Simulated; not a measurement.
# TlW2: a trial structure relaxed, part 2 of 2

Where does this trial cell of TlW2 go when cell and atoms are let free?

DFT PBE, scalar-relativistic, plane waves, PAW. Earlier steps stand in the parts before.

## (4) Final relaxation

The end of the coarse run is made exact in the group found at a tolerance of 0.06 Å and reduced to its primitive cell.

Contents of input.yaml:

```yaml
crystal:
  lattice:
    - [0.0, 3.864987528, 3.864987528]
    - [3.864987528, 0.0, 3.864987528]
    - [3.864987528, 3.864987528, 0.0]
  atoms:
    - { symbol: Tl, position: [0.0, 0.0, 0.0] }
    - { symbol: Tl, position: [0.25, 0.25, 0.25] }
    - { symbol: W, position: [0.625, 0.625, 0.625] }
    - { symbol: W, position: [0.125, 0.625, 0.625] }
    - { symbol: W, position: [0.625, 0.625, 0.125] }
    - { symbol: W, position: [0.625, 0.125, 0.625] }
basis:
  ecutwfc: 420
kpoints:
  mp_grid: { grid: [8, 8, 8] }
hamiltonian:
  xc: pbe
scf:
  occupations: { method: gaussian, width: 0.1 }
output:
  forces: true
  stress: true
  eigenvalues: true
relax:
  adjacent_minimum: "off"
  f_tol: 0.01
  max_steps: 80
  cell: { stress_tol: 0.05 }
```

Run with:

```sh
$ dft run input.yaml --threads 1 --pin off --max-ram 2048MiB --backend cpu --events-out ev --progress --plain --runs-dir out
```

Output:

```text
Warning: RAYON_NUM_THREADS=1 ignored (pool sized by the plan → 1); use --threads N
Engine: dft, aarch64-unknown-linux-gnu
Pseudopotentials: kind: paw
Pseudopotential: Tl, paw, valence charge 13, recommended cutoff 420 eV (normal), Tl.paw
Pseudopotential: W, paw, valence charge 14, recommended cutoff 420 eV (normal), W.paw
Functional definition: PBE
  parameter kappa = 0.804
  parameter beta = 0.06672455060314922
  exchange = pbe_x(kappa = kappa, mu = beta*pi^2/3)
  correlation = pbe_c(beta = beta)
Crystal: 6 atoms, lattice volume = 115.471 Å³
Basis set: ecut = 420 eV, 2229 PW (Γ), exchange–correlation on 80×80×80 points (8 copies of the dense FFT grid, shifted against one another)
Bands: 50, of which v1, the nominal top of the filled ones, is band 41 counted from 1 (40 counted from 0)
Symmetry: 48 space group operations
Space group: Fd-3m (ITA 227), of the structure as read, at distance tolerance 4.9e-5 Å
k-points: 29 of 512
Non-local potential: Tl, projectors of the file, l = 0: 2, l = 1: 2, l = 2: 2, l = 3: 1
Non-local potential: W, projectors of the file, l = 0: 3, l = 1: 2, l = 2: 2, l = 3: 1
PAW form: soft (Blöchl's): semilocal exchange-correlation on the pseudo side does not see the compensation charge
PAW one-centre angular grid: Tl, 590 points (default); XC on 64 Gauss nodes
PAW one-centre angular grid: W, 590 points (default); XC on 64 Gauss nodes
Initial density: superposition of atomic densities (neutral atoms: chi_scale 0, normalization atom), corrected by the library's trained network
Initial wavefunctions: pseudopotential atomic-orbital guess
Functional: x = pbe(κ = 0.804, μ = 0.2195149727645171), c = pbe(β = 0.06672455060314922)
SCF iter   1: F=—  HF=-64421.848950 eV  |F-HF|=—  |Δ(HF+E_count)|=         —  Δρ=5.19e-3  dr2=4.85e-2  ethr=1.77e-3  ⟨swp⟩=5.9  Hψ=5609  notcnv=0
preconditioner: auto → Kerker (q_TF=auto, 2.577 Å⁻¹)  [metal: Δε(μ)=0.007 eV  Ē_g=8.179 eV  σ=0.100 eV  W_gap=0.04  n_scr=26 (ndim 8)  ℏωp=24.4 eV  f_vac=0.000  D(μ)=4.63/eV (n_scr^D=26)]
SCF iter   2: F=—  HF=-64421.839982 eV  |F-HF|=—  |Δ(HF+E_count)|=   8.97e-3  Δρ=2.94e-3  dr2=1.93e-2  ethr=5.91e-5  ⟨swp⟩=1.0  Hψ=1682  notcnv=0
SCF iter   3: F=—  HF=-64421.835195 eV  |F-HF|=—  |Δ(HF+E_count)|=   4.79e-3  Δρ=4.81e-4  dr2=4.33e-4  ethr=2.35e-5  ⟨swp⟩=2.0  Hψ=1765  notcnv=0
SCF iter   4: F=—  HF=-64421.835095 eV  |F-HF|=—  |Δ(HF+E_count)|=   1.00e-4  Δρ=1.12e-4  dr2=3.17e-5  ethr=5.28e-7  ⟨swp⟩=2.3  Hψ=2124  notcnv=0
SCF iter   5: F=—  HF=-64421.835088 eV  |F-HF|=—  |Δ(HF+E_count)|=   6.88e-6  Δρ=2.74e-5  dr2=8.96e-7  ethr=3.87e-8  ⟨swp⟩=2.0  Hψ=1817  notcnv=0
SCF iter   6: F=-64421.835088 eV  HF=-64421.835088 eV  |F-HF|=1.33e-9  |Δ(HF+E_count)|=   1.57e-8  Δρ=5.37e-6  dr2=3.10e-8  ethr=1.22e-10  ⟨swp⟩=9.7  Hψ=6141  notcnv=0
SCF 1 converged in 6 iterations: F = -64421.835088 eV  dr2 = 3.10e-8
relax step   1: F+E_penalty+E_count = -64421.83508792 eV  Δ(F+E_penalty+E_count) = +0.000e0 eV  max|allowed force component| = 2.930e-17 eV/Å  Δτ_max = 0.0000 Å  P = -0.502 GPa  Ω = 115.471 Å³  (6 SCF iters, dr2 threshold 1.00e-7 eV, accepted)
Crystal: 6 atoms, lattice volume = 114.472 Å³
Initial density: handed on by an earlier stage of this run
Initial wavefunctions: those handed on with the density
iter 1 solved again at ethr=1.26e-6 eV; its pass at ethr=3.10e-3 eV (dr2=1.03e-3 eV) is discarded
SCF iter   1: F=—  HF=-64421.834140 eV  |F-HF|=—  |Δ(HF+E_count)|=         —  Δρ=5.30e-4  dr2=1.04e-3  ethr=1.26e-6  ⟨swp⟩=2.0  Hψ=6128  notcnv=0
preconditioner: auto → Kerker (q_TF=auto, 2.581 Å⁻¹)  [metal: Δε(μ)=0.009 eV  Ē_g=8.222 eV  σ=0.100 eV  W_gap=0.05  n_scr=26 (ndim 8)  ℏωp=24.5 eV  f_vac=0.000  D(μ)=4.39/eV (n_scr^D=26)]
SCF iter   2: F=—  HF=-64421.833992 eV  |F-HF|=—  |Δ(HF+E_count)|=   1.48e-4  Δρ=3.29e-4  dr2=4.02e-4  ethr=1.26e-6  ⟨swp⟩=1.0  Hψ=1451  notcnv=0
SCF iter   3: F=—  HF=-64421.833890 eV  |F-HF|=—  |Δ(HF+E_count)|=   1.02e-4  Δρ=5.18e-5  dr2=8.03e-6  ethr=4.91e-7  ⟨swp⟩=2.0  Hψ=1811  notcnv=0
iter 4 did not close the SCF: its close was put off for the readings that it lacked (scf_convergence_deferred on its scf_iter line)
SCF iter   4: F=-64421.833887 eV  HF=-64421.833888 eV  |F-HF|=8.13e-8  |Δ(HF+E_count)|=   2.49e-6  Δρ=1.42e-5  dr2=2.34e-7  ethr=9.79e-9  ⟨swp⟩=2.0  Hψ=1873  notcnv=0
iter 5 did not close the SCF: its close was put off for the readings that it lacked (scf_convergence_deferred on its scf_iter line)
SCF iter   5: F=-64421.833887 eV  HF=-64421.833887 eV  |F-HF|=3.62e-9  |Δ(HF+E_count)|=   5.25e-8  Δρ=3.21e-6  dr2=1.43e-8  ethr=2.86e-10  ⟨swp⟩=2.3  Hψ=2118  notcnv=0
SCF iter   6: F=-64421.833887 eV  HF=-64421.833887 eV  |F-HF|=5.09e-11  |Δ(HF+E_count)|=   1.59e-9  Δρ=6.35e-7  dr2=3.87e-10  ethr=1.74e-11  ⟨swp⟩=1.3  Hψ=3966  notcnv=0
SCF 2 converged in 6 iterations: F = -64421.833887 eV  dr2 = 3.87e-10
relax step   2: F+E_penalty+E_count = -64421.83388747 eV  Δ(F+E_penalty+E_count) = +1.200e-3 eV  max|allowed force component| = 1.280e-16 eV/Å  Δτ_max = 0.0000 Å  P = +1.032 GPa  Ω = 114.472 Å³  energy of the carried Pulay correction = +4.137e-4 eV  (6 SCF iters, dr2 threshold 6.00e-7 eV, rejected (line search))
Crystal: 6 atoms, lattice volume = 115.142 Å³
iter 1 solved again at ethr=5.93e-7 eV; its pass at ethr=3.10e-3 eV (dr2=4.86e-4 eV) is discarded
SCF iter   1: F=—  HF=-64421.835865 eV  |F-HF|=—  |Δ(HF+E_count)|=         —  Δρ=3.58e-4  dr2=4.79e-4  ethr=5.93e-7  ⟨swp⟩=2.0  Hψ=6102  notcnv=0
preconditioner: auto → Kerker (q_TF=auto, 2.578 Å⁻¹)  [metal: Δε(μ)=0.031 eV  Ē_g=8.212 eV  σ=0.100 eV  W_gap=0.17  n_scr=26 (ndim 8)  ℏωp=24.5 eV  f_vac=0.000  D(μ)=4.33/eV (n_scr^D=26)]
SCF iter   2: F=—  HF=-64421.835798 eV  |F-HF|=—  |Δ(HF+E_count)|=   6.65e-5  Δρ=2.22e-4  dr2=1.85e-4  ethr=5.85e-7  ⟨swp⟩=1.0  Hψ=1451  notcnv=0
SCF iter   3: F=—  HF=-64421.835749 eV  |F-HF|=—  |Δ(HF+E_count)|=   4.97e-5  Δρ=3.53e-5  dr2=3.87e-6  ethr=2.25e-7  ⟨swp⟩=2.0  Hψ=1808  notcnv=0
SCF iter   4: F=—  HF=-64421.835745 eV  |F-HF|=—  |Δ(HF+E_count)|=   3.35e-6  Δρ=9.79e-6  dr2=1.13e-7  ethr=4.72e-9  ⟨swp⟩=2.0  Hψ=1873  notcnv=0
SCF iter   5: F=—  HF=-64421.835745 eV  |F-HF|=—  |Δ(HF+E_count)|=   2.61e-8  Δρ=2.25e-6  dr2=7.11e-9  ethr=1.37e-10  ⟨swp⟩=2.4  Hψ=2120  notcnv=0
SCF iter   6: F=—  HF=-64421.835745 eV  |F-HF|=—  |Δ(HF+E_count)|=  8.29e-10  Δρ=4.57e-7  dr2=2.05e-10  ethr=8.67e-12  ⟨swp⟩=2.6  Hψ=2325  notcnv=0
SCF iter   7: F=-64421.835745 eV  HF=-64421.835745 eV  |F-HF|=3.64e-11  |Δ(HF+E_count)|=  2.91e-11  Δρ=8.81e-8  dr2=6.10e-12  ethr=1.00e-12  ⟨swp⟩=4.4  Hψ=4706  notcnv=0
SCF 3 converged in 7 iterations: F = -64421.835745 eV  dr2 = 6.10e-12
relax step   3: F+E_penalty+E_count = -64421.83574524 eV  Δ(F+E_penalty+E_count) = -6.573e-4 eV  max|allowed force component| = 1.696e-16 eV/Å  Δτ_max = 0.0000 Å  P = -0.005 GPa  Ω = 115.142 Å³  energy of the carried Pulay correction = +1.358e-4 eV  (7 SCF iters, accepted)
Initial wavefunctions: pseudopotential atomic-orbital guess (no wavefunctions were taken with the density)
iter 1 solved again at ethr=5.98e-9 eV; its pass at ethr=3.10e-3 eV (dr2=4.90e-6 eV) is discarded
SCF iter   1: F=—  HF=-64421.835560 eV  |F-HF|=—  |Δ(HF+E_count)|=         —  Δρ=9.30e-6  dr2=1.59e-8  ethr=5.98e-9  ⟨swp⟩=4.1  Hψ=10146  notcnv=0
preconditioner: auto → Kerker (q_TF=auto, 2.578 Å⁻¹)  [metal: Δε(μ)=0.027 eV  Ē_g=8.206 eV  σ=0.100 eV  W_gap=0.15  n_scr=26 (ndim 8)  ℏωp=24.5 eV  f_vac=0.000  D(μ)=4.36/eV (n_scr^D=26)]
SCF iter   2: F=—  HF=-64421.835558 eV  |F-HF|=—  |Δ(HF+E_count)|=   2.21e-6  Δρ=4.91e-6  dr2=4.07e-9  ethr=1.93e-11  ⟨swp⟩=2.2  Hψ=2274  notcnv=0
SCF iter   3: F=—  HF=-64421.835558 eV  |F-HF|=—  |Δ(HF+E_count)|=   3.12e-9  Δρ=5.10e-7  dr2=9.24e-11  ethr=4.96e-12  ⟨swp⟩=3.0  Hψ=3062  notcnv=0
iter 4 did not close the SCF: its close was put off for the readings that it lacked (scf_convergence_deferred on its scf_iter line)
SCF iter   4: F=-64421.835558 eV  HF=-64421.835558 eV  |F-HF|=1.46e-11  |Δ(HF+E_count)|=  5.09e-11  Δρ=5.92e-8  dr2=4.61e-12  ethr=1.00e-12  ⟨swp⟩=1.0  Hψ=1450  notcnv=0
iter 5 did not close the SCF: its close was put off for the readings that it lacked (scf_convergence_deferred on its scf_iter line)
SCF iter   5: F=-64421.835558 eV  HF=-64421.835558 eV  |F-HF|=7.28e-12  |Δ(HF+E_count)|=  7.28e-12  Δρ=9.39e-9  dr2=1.22e-13  ethr=1.00e-12  ⟨swp⟩=1.0  Hψ=1450  notcnv=0
iter 6 did not close the SCF: its close was put off for the readings that it lacked (scf_convergence_deferred on its scf_iter line)
SCF iter   6: F=-64421.835558 eV  HF=-64421.835558 eV  |F-HF|=0.00e0  |Δ(HF+E_count)|=  2.18e-11  Δρ=1.60e-9  dr2=2.80e-15  ethr=1.00e-12  ⟨swp⟩=1.0  Hψ=1450  notcnv=0
iter 7 did not close the SCF: its close was put off for the readings that it lacked (scf_convergence_deferred on its scf_iter line)
SCF iter   7: F=-64421.835558 eV  HF=-64421.835558 eV  |F-HF|=1.46e-11  |Δ(HF+E_count)|=  1.46e-11  Δρ=5.20e-10  dr2=4.86e-16  ethr=1.00e-12  ⟨swp⟩=1.0  Hψ=1450  notcnv=0
SCF iter   8: F=-64421.835558 eV  HF=-64421.835558 eV  |F-HF|=1.46e-11  |Δ(HF+E_count)|=    0.00e0  Δρ=1.33e-10  dr2=1.80e-17  ethr=1.00e-12  ⟨swp⟩=1.0  Hψ=3016  notcnv=0
SCF 4 converged in 8 iterations: F = -64421.835558 eV  dr2 = 1.80e-17
relax step   4: F+E_penalty+E_count = -64421.83555811 eV  Δ(F+E_penalty+E_count) = +1.871e-4 eV  max|allowed force component| = 1.203e-16 eV/Å  Δτ_max = 0.0000 Å  P = -0.005 GPa  Ω = 115.142 Å³  stress off target by 5.04e-3 GPa  SCF on the basis re-selected at this cell (its energy is not comparable with the rows above)  (8 SCF iters)
basis re-selected at this cell: Δ(F+E_penalty+E_count) = +1.871e-4 eV, ΔP = +0.000 GPa vs the last step (what re-selecting the basis moved, of the pressure what is left beyond the Pulay correction that the steps carried, after the strain that the cell walked since its last selection, with what the two solves' SCF thresholds leave and, on support functions, any second-order correction that the steps lacked; it is no measure of the basis error at this ecutwfc). This SCF's stress stands 5.04e-3 GPa from its target on what of the cell is left free (relax.cell.stress_tol is 5.00e-2 GPa) and its largest allowed force component is 1.20e-16 eV/Å (relax.f_tol is 1.00e-2 eV/Å): within both
SCF converged after 8 iterations
Free energy (F): -64421.835558 eV
Harris-Foulkes:  -64421.835558 eV  (|F-HF|=1.46e-11)
Internal energy: -64421.813764 eV  (E = F + TS)
E sigma→0 (E₀):  -64421.824661 eV
Entropy (-TS):   -0.021794 eV (-3.632 meV/atom)
Fermi energy:    17.776131 eV
--- Per-component energies (eV) ---
  E_band       = -379.601550
  E_kinetic    = 2470.280911
  E_local      = -4467.206012  (includes V_loc(G=0)·N_el)
  E_nonlocal   = 641.903368
  E_hartree    = 1634.419233
  E_xc         = -1521.669328
  E_vxc        = -1230.935243  (∫ρ·V_xc dr)
  E_paw        = -54589.684105  (= ΣΔE_a)
  E_vpaw       = -1062.482868  (= ΣTr[D̂ρ^β])
  E_aug_tail   = -0.000173  (compensation charges beyond the density's cutoff)
  E_ewald      = -8589.857659
  E_smearing   = -0.021794  (= −TS)
  E_closure    = 0.000000  (closes the sum)
  Σ components = -64421.835558   (vs F -64421.835558, Δ=0.00e0)
--- Forces (eV/Å), atoms counted from 1 ---
  atom   1  Tl    -0.00000000    -0.00000000     0.00000000
  atom   2  Tl     0.00000000     0.00000000    -0.00000000
  atom   3  W      0.00000000    -0.00000000     0.00000000
  atom   4  W      0.00000000    -0.00000000    -0.00000000
  atom   5  W      0.00000000    -0.00000000    -0.00000000
  atom   6  W      0.00000000    -0.00000000     0.00000000
  max |Σ_I F_I| component: 9.25e-18 eV/Å
--- Stress (GPa, compression-positive) ---
       -0.005042       0.000000       0.000000
        0.000000      -0.005042       0.000000
        0.000000       0.000000      -0.005042
  P = ⅓ Tr σ = -0.0050 GPa (-0.050 kbar)
--- Band table (eV; the first three rows and the last of 29) ---
  k-point 0: bands = ["-56.2519", "-56.1288", "-56.1288", "-56.1288", "-21.2778", "-20.8150", "-20.8150", "-20.8150", "-20.6714", "-20.6714", "-20.1773", "-20.1773", "-20.1773", "-19.8333", "-19.8333", "-19.8333", "6.0829", "6.0829", "6.0829", "6.1047", "6.1047", "6.4381", "6.4381", "6.4381", "6.4480", "6.4480", "7.4111", "11.2236", "13.3159", "13.3159", "13.3159", "13.8467", "13.8467", "13.8467", "14.0389", "15.1517", "15.1517", "18.0038", "18.0038", "18.0038", "19.5607", "19.5607", "19.5607", "19.7217", "19.7217", "19.7217", "19.7606", "20.1204", "20.1204", "20.8187"]
  k-point 1: bands = ["-56.2484", "-56.1323", "-56.1288", "-56.1288", "-21.2452", "-20.8050", "-20.8006", "-20.8006", "-20.6634", "-20.6634", "-20.1953", "-20.1953", "-20.1773", "-19.8833", "-19.8400", "-19.8400", "6.0547", "6.0547", "6.0930", "6.1362", "6.1362", "6.4115", "6.4115", "6.4145", "6.4683", "6.4683", "7.5660", "11.3507", "12.6715", "13.4327", "13.4327", "13.6378", "13.9447", "13.9447", "15.0528", "15.2009", "15.2009", "17.1849", "17.7527", "17.7527", "19.3679", "19.3679", "19.4485", "19.5238", "19.7387", "19.7387", "20.2906", "20.2906", "20.3129", "20.6981"]
  k-point 2: bands = ["-56.2391", "-56.1418", "-56.1288", "-56.1288", "-21.1641", "-20.7701", "-20.7701", "-20.7656", "-20.6303", "-20.6303", "-20.2498", "-20.2498", "-20.1772", "-20.0218", "-19.8546", "-19.8546", "6.0393", "6.0393", "6.0986", "6.1561", "6.1561", "6.3739", "6.3879", "6.3879", "6.4792", "6.4792", "8.0239", "11.5494", "11.8914", "13.5948", "13.7572", "13.7572", "14.1948", "14.1948", "15.3602", "15.3602", "15.9822", "16.6190", "17.2522", "17.2522", "18.5557", "18.7339", "18.7339", "19.4376", "19.7462", "19.7462", "19.8007", "20.4917", "20.4917", "20.6796"]
  k-point 28: bands = ["-56.1906", "-56.1906", "-56.1288", "-56.1288", "-20.7881", "-20.7881", "-20.6736", "-20.6736", "-20.4704", "-20.4704", "-20.4529", "-20.4529", "-20.2686", "-20.2686", "-19.9493", "-19.9493", "5.9922", "5.9922", "6.1784", "6.1784", "6.2306", "6.2306", "6.2927", "6.2927", "6.5519", "6.5519", "10.3030", "10.3030", "12.3815", "12.3815", "14.7003", "14.7003", "14.9358", "14.9358", "15.1294", "15.1294", "16.1516", "16.1516", "16.5390", "16.5390", "17.6013", "17.6013", "18.1921", "18.1921", "18.9113", "18.9113", "20.0764", "20.0764", "20.4846", "20.4846"]
--- Relaxed structure (3 steps of the walk, 2 accepted, 1 SCFs on fresh bases) ---
  F+E_penalty+E_count = -64421.83555811 eV   max|allowed force component| = 1.203e-16 eV/Å   (the final SCF, on the basis selected at the relaxed cell)
  cell:  # Å, volume = 115.1425 Å³
    - [-7.643058049343386e-35, 3.8613144290018826, 3.8613144290018826]
    - [3.8613144290018826, -7.643058049343386e-35, 3.8613144290018826]
    - [3.8613144290018826, 3.8613144290018826, -2.547686016447795e-35]
  atoms:
    - { symbol: Tl, position: [-5.35176915556729e-35, 4.651032357667189e-35, 2.477450623440021e-35] }
    - { symbol: Tl, position: [0.24999999999999997, 0.24999999999999997, 0.24999999999999997] }
    - { symbol: W, position: [0.6249999999999999, 0.6249999999999999, 0.6249999999999999] }
    - { symbol: W, position: [0.125, 0.6249999999999999, 0.6249999999999998] }
    - { symbol: W, position: [0.6249999999999999, 0.6249999999999999, 0.125] }
    - { symbol: W, position: [0.6249999999999999, 0.125, 0.6249999999999998] }
```

Wall time 40 s (1 thread of Arm Neoverse V1, shared host); peak memory 0.46 GiB.

Relaxation path:

| step | E - E(step 1) (eV/cell) | largest force component (eV/Å) | pressure (GPa) | volume (Å³) |
| --- | --- | --- | --- | --- |
| 1 | 0.0000 | 0.0000 | -0.50 | 115.47 |
| 2 | 0.0012 | 0.0000 | 1.03 | 114.47 |
| 3 | -0.0007 | 0.0000 | -0.01 | 115.14 |
| 4 | -0.0005 | 0.0000 | -0.01 | 115.14 |

Step 1 is the start. Step 4 repeats the geometry before it on a plane-wave basis chosen anew for that cell, so its energy need not be comparable with the rows above. Step 2 was tried and not accepted.

Lengths and angles in the start's conventional setting:

|  | before | after | change |
| --- | --- | --- | --- |
| a (Å) | 7.730 | 7.723 | -0.1 % |
| b (Å) | 7.730 | 7.723 | -0.1 % |
| c (Å) | 7.730 | 7.723 | -0.1 % |
| volume (Å³/atom) | 19.25 | 19.19 | -0.3 % |
| shortest distance (Å) | 2.733 | 2.730 | -0.1 % |
| space group (0.01 Å) | Fd-3m | Fd-3m | same |

The run keeps the 48 symmetry operations of the start, so it could not have lowered the symmetry.

## (5) Results

What follows sums up all 2 parts. Changes of volume or cell count from the first structure of part 1.

| quantity | value |
| --- | --- |
| symmetry at the end (tolerance 0.05 Å) | space group Fd-3m (No. 227) |
| conventional cell | a = 7.723 Å, b = 7.723 Å, c = 7.723 Å, α = 90.00°, β = 90.00°, γ = 90.00° |
| volume | 19.19 Å³/atom |
| energy over the elements | +0.96 eV/atom |
| gap on the mesh | none (metal) |

What this shows: The space group Fd-3m (No. 227) is kept, and the volume per atom shrinks by 10.5 % from the first guess. With a positive formation energy it can't be a ground state. No finished test with a distortion of lower symmetry is shown, so the end may be a saddle point. Spin-orbit coupling is left out for Tl, W.
